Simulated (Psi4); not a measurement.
# CAM-B3LYP/6-31G(d) (spherical functions) run of CH3F3Si (methyltrifluorosilane)

What is the vertical ionisation energy of CH3F3Si (methyltrifluorosilane) at CAM-B3LYP/6-31G* (spherical functions)? The job is set up through a Python script.

The results are computed with Psi4 1.11.

1 further run of the same task is left out (set aside as unsound or not needed).

### 1 The structure to begin with

CH3F3Si: 8 atoms, total charge 0, spin state singlet. SMILES: `C[Si](F)(F)F`. Geometry: relaxed at PBE0-D4/def2-TZVP.

Bond lengths: C1–Si2 1.828 Å, Si2–F3 1.579 Å, Si2–F4 1.579 Å, Si2–F5 1.579 Å, C1–H6 1.092 Å, C1–H7 1.092 Å, C1–H8 1.092 Å. Some angles: C1–Si2–F3 111.8°, C1–Si2–F4 111.8°, C1–Si2–F5 111.8°, F3–Si2–F4 107.1°, F3–Si2–F5 107.1°, F4–Si2–F5 107.1°, Si2–C1–H6 110.5°, Si2–C1–H7 110.5°, Si2–C1–H8 110.5°, H6–C1–H7 108.4°.

### 2 The energy at CAM-B3LYP/6-31G(d) (spherical functions)

File ch3f3si.xyz:

```xyz
8
CH3F3Si
C     -0.805300    -0.182700     0.524000
Si     0.702800     0.141500    -0.456400
F      1.973400    -0.547200     0.179200
F      0.569400    -0.403000    -1.932400
F      1.014000     1.686000    -0.557800
H     -1.002200    -1.255200     0.579500
H     -0.690300     0.199900     1.540100
H     -1.669800     0.303700     0.067900
```

File run.py:

```python
import psi4

psi4.set_memory(1600000000)
psi4.set_num_threads(1)
psi4.set_output_file('output.dat', False)

with open('ch3f3si.xyz') as f:
    atoms = ''.join(f.readlines()[2:])
geom = psi4.geometry('0 1\n' + atoms + 'symmetry c1\nno_reorient\nno_com')

psi4.set_options(dict(puream=True, e_convergence=1e-09, d_convergence=1e-08, scf_type='pk', dft_radial_points=99, dft_spherical_points=590))

e = psi4.energy('cam-b3lyp/6-31G*')
print('E =', round(e, 9))
for k, v in sorted(psi4.core.scalar_variables().items()):
    print(f'{k:45s} {v:18.10f}')
```

Run with:

```bash
$ python run.py
```

output.dat:

```text
[...]
  Running in c1 symmetry.
[...]
  Nuclear repulsion =  263.834403530790382
[...]
  Multiplicity = 1
[...]
  Nalpha       = 25
  Nbeta        = 25
[...]
    Number of basis functions: 80
[...]
   @RKS iter   1:  -628.83474584489090   -5.85496e-01   8.86787e-03 DIIS/ADIIS
[...]
   @RKS iter  11:  -629.03137612310843   -1.70530e-12   1.03198e-09 DIIS
[...]
    Orbital Energies [Eh]
    ---------------------
    Doubly Occupied:
       1A    -66.298782     2A    -24.771891     3A    -24.771864
       4A    -24.771846     5A    -10.259235     6A     -5.445793
       7A     -3.806515     8A     -3.806515     9A     -3.802602
      10A     -1.297672    11A     -1.267989    12A     -1.267964
      13A     -0.810672    14A     -0.646864    15A     -0.578203
      16A     -0.578194    17A     -0.553300    18A     -0.522332
      19A     -0.522326    20A     -0.509366    21A     -0.509353
      22A     -0.481099    23A     -0.481081    24A     -0.479180
      25A     -0.426764
[...]
  @RKS Final Energy:  -629.03137612310843
   => Energetics <=
    Nuclear Repulsion Energy =            263.8344035307903823
    One-Electron Energy =               -1397.9989302425440201
    Two-Electron Energy =                 549.2877486029030933
    DFT Exchange-Correlation Energy =     -44.1545980142577150
    Empirical Dispersion Energy =           0.0000000000000000
    VV10 Nonlocal Energy =                  0.0000000000000000
    Total Energy =                       -629.0313761231084300
[...]
 Multipole Moments:
 ------------------------------------------------------------------------------------
     Multipole            Electronic (a.u.)      Nuclear  (a.u.)        Total (a.u.)
 ------------------------------------------------------------------------------------
 L = 1.  Multiply by 2.5417464519 to convert [e a0] to [Debye]
 Dipole X            :        -64.3538057           63.6011894           -0.7526163
 Dipole Y            :        -12.9275367           12.7658559           -0.1616808
 Dipole Z            :         41.7934290          -41.3039329            0.4894961
 Magnitude           :                                                    0.9122381
[...]
```

The script printed:

```text
E = -629.031376123
CURRENT ENERGY                                   -629.0313761231
CURRENT REFERENCE ENERGY                         -629.0313761231
DD SOLVATION ENERGY                                 0.0000000000
DFT FUNCTIONAL TOTAL ENERGY                      -629.0313761231
DFT TOTAL ENERGY                                 -629.0313761231
DFT VV10 ENERGY                                     0.0000000000
DFT XC ENERGY                                     -44.1545980143
GRID ELECTRONS ALPHA                               24.9999989631
GRID ELECTRONS BETA                                24.9999989631
GRID ELECTRONS TOTAL                               49.9999979261
NUCLEAR REPULSION ENERGY                          263.8344035308
ONE-ELECTRON ENERGY                             -1397.9989302425
PCM POLARIZATION ENERGY                             0.0000000000
PE ENERGY                                           0.0000000000
SCF ITERATION ENERGY                             -629.0313761231
SCF ITERATIONS                                     11.0000000000
SCF TOTAL ENERGY                                 -629.0313761231
TWO-ELECTRON ENERGY                               549.2877486029
XC GRID RADIAL POINTS                              99.0000000000
XC GRID SPHERICAL POINTS                          590.0000000000
XC GRID TOTAL POINTS                           444840.0000000000
```

Run time: 19 s. Hardware: 1 thread of Intel Xeon at 2.70GHz, shared host; peak memory 1.2 GiB.

### 3 The doublet cation: energy and gradient at UCAM-B3LYP/6-31G(d) (spherical functions)

ch3f3si.xyz is that of step 2.

File job.py:

```python
import psi4

psi4.set_memory('1600 MB')
psi4.set_num_threads(1)
psi4.set_output_file('output.dat', False)

with open('ch3f3si.xyz') as f:
    atoms = ''.join(f.readlines()[2:])
mol = psi4.geometry('1 2\n' + atoms + 'symmetry c1')

psi4.set_options({
    'basis': '6-31G*',
    'reference': 'uks',
    'puream': True,
    'e_convergence': 1e-09,
    'd_convergence': 1e-08,
    'scf_type': 'pk',
    'dft_radial_points': 99,
    'dft_spherical_points': 590,
    'maxiter': 100,
})

e, wfn = psi4.gradient("CAM-B3LYP", return_wfn=True)
print('gradient / Eh bohr^-1')
print(e.np.round(6))
print(f'energy = {wfn.energy():.10f} Eh')
for k, v in sorted(psi4.core.scalar_variables().items()):
    print(f'{k:45s} {v:18.10f}')
```

Run with:

```bash
$ python job.py
```

output.dat:

```text
[...]
  Running in c1 symmetry.
[...]
  Nuclear repulsion =  263.834403530790382
[...]
  Multiplicity = 2
[...]
  Nalpha       = 25
  Nbeta        = 24
[...]
    Number of basis functions: 80
[...]
   @UKS iter   1:  -628.44694707780036   -1.97697e-01   6.64416e-03 ADIIS/DIIS
[...]
   @UKS iter  13:  -628.55682135061136   -1.81899e-12   4.27406e-09 DIIS
[...]
   @S^2 Observed:                7.543950813E-01
[...]
    Orbital Energies [Eh]
    ---------------------
    Alpha Occupied:
       1A    -66.596379     2A    -25.029658     3A    -25.029631
       4A    -25.029620     5A    -10.590380     6A     -5.740693
       7A     -4.102462     8A     -4.099414     9A     -4.099414
      10A     -1.548427    11A     -1.518239    12A     -1.518228
      13A     -1.134599    14A     -0.904928    15A     -0.830532
      16A     -0.830529    17A     -0.820275    18A     -0.790912
      19A     -0.790892    20A     -0.766255    21A     -0.766252
      22A     -0.743351    23A     -0.737228    24A     -0.737223
      25A     -0.720891
    Alpha Virtual:
[...]
  @UKS Final Energy:  -628.55682135061136
   => Energetics <=
    Nuclear Repulsion Energy =            263.8344035307903823
    One-Electron Energy =               -1384.5914608636919638
    Two-Electron Energy =                 536.0815643931838395
    DFT Exchange-Correlation Energy =     -43.8813284108935449
    Empirical Dispersion Energy =           0.0000000000000000
    VV10 Nonlocal Energy =                  0.0000000000000000
    Total Energy =                       -628.5568213506113580
[...]
 Multipole Moments:
 ------------------------------------------------------------------------------------
     Multipole            Electronic (a.u.)      Nuclear  (a.u.)        Total (a.u.)
 ------------------------------------------------------------------------------------
 L = 1.  Multiply by 2.5417464519 to convert [e a0] to [Debye]
 Dipole X            :          4.2869253           -6.4951306           -2.2082054
 Dipole Y            :          0.9215991           -1.3962588           -0.4746597
 Dipole Z            :         -2.7871224            4.2228542            1.4357318
 Magnitude           :                                                    2.6763405
[...]
  -Total Gradient:
     Atom            X                  Y                   Z
    ------   -----------------  -----------------  -----------------
       1        0.086200553530     0.018571557787    -0.056069020975
       2       -0.097023492979    -0.020829404031     0.063095311716
       3        0.018202953704     0.003029138280    -0.010508942612
       4        0.016912265847     0.003147942165    -0.012476536958
       5        0.017368848736     0.005120975494    -0.011172717520
       6       -0.015569668989     0.011263129739     0.011162006802
       7       -0.020002591917    -0.009392941230    -0.002483416233
       8       -0.006071189593    -0.010859091060     0.018429456352
[...]
```

On the terminal:

```text
gradient / Eh bohr^-1
[[ 0.086201  0.018572 -0.056069]
 [-0.097023 -0.020829  0.063095]
 [ 0.018203  0.003029 -0.010509]
 [ 0.016912  0.003148 -0.012477]
 [ 0.017369  0.005121 -0.011173]
 [-0.01557   0.011263  0.011162]
 [-0.020003 -0.009393 -0.002483]
 [-0.006071 -0.010859  0.018429]]
energy = -628.5568213506 Eh
CURRENT ENERGY                                   -628.5568213506
CURRENT REFERENCE ENERGY                         -628.5568213506
DD SOLVATION ENERGY                                 0.0000000000
DFT FUNCTIONAL TOTAL ENERGY                      -628.5568213506
DFT TOTAL ENERGY                                 -628.5568213506
DFT VV10 ENERGY                                     0.0000000000
DFT XC ENERGY                                     -43.8813284109
GRID ELECTRONS ALPHA                               24.9999989669
GRID ELECTRONS BETA                                23.9999989838
GRID ELECTRONS TOTAL                               48.9999979507
NUCLEAR REPULSION ENERGY                          263.8344035308
ONE-ELECTRON ENERGY                             -1384.5914608637
PCM POLARIZATION ENERGY                             0.0000000000
PE ENERGY                                           0.0000000000
SCF ITERATION ENERGY                             -628.5568213506
SCF ITERATIONS                                     13.0000000000
SCF TOTAL ENERGY                                 -628.5568213506
TWO-ELECTRON ENERGY                               536.0815643932
XC GRID RADIAL POINTS                              99.0000000000
XC GRID SPHERICAL POINTS                          590.0000000000
XC GRID TOTAL POINTS                           444842.0000000000
```

Wall time 40 s (1 thread of Intel Xeon at 2.70GHz, shared host); peak memory 1.2 GiB.

### 4 Outcome

Level: CAM-B3LYP/6-31G* (spherical functions).

| quantity | value |
| --- | --- |
| singlet CH3F3Si: total energy | -629.03138 Eh |
| singlet CH3F3Si: dipole moment | 2.32 D |
| singlet CH3F3Si: HOMO energy | -11.61 eV |
| singlet CH3F3Si: LUMO energy | 2.66 eV |
| singlet CH3F3Si: HOMO–LUMO gap | 14.28 eV |
| doublet cation: total energy | -628.55682 Eh |
| doublet cation: HOMO energy (highest over α and β) | -19.51 eV |
| doublet cation: LUMO energy (lowest over α and β) | -14.20 eV |
| doublet cation: ⟨S²⟩ | 0.754 |
| doublet cation: largest force on an atom | 6.047 eV/Å |
| vertical ionisation energy (to the doublet cation) | 12.913 eV |

In words: Removing an electron at fixed nuclei costs 12.91 eV (1246 kJ/mol). The negative HOMO energy of the first species, 11.61 eV, lies 1.30 eV below that difference.
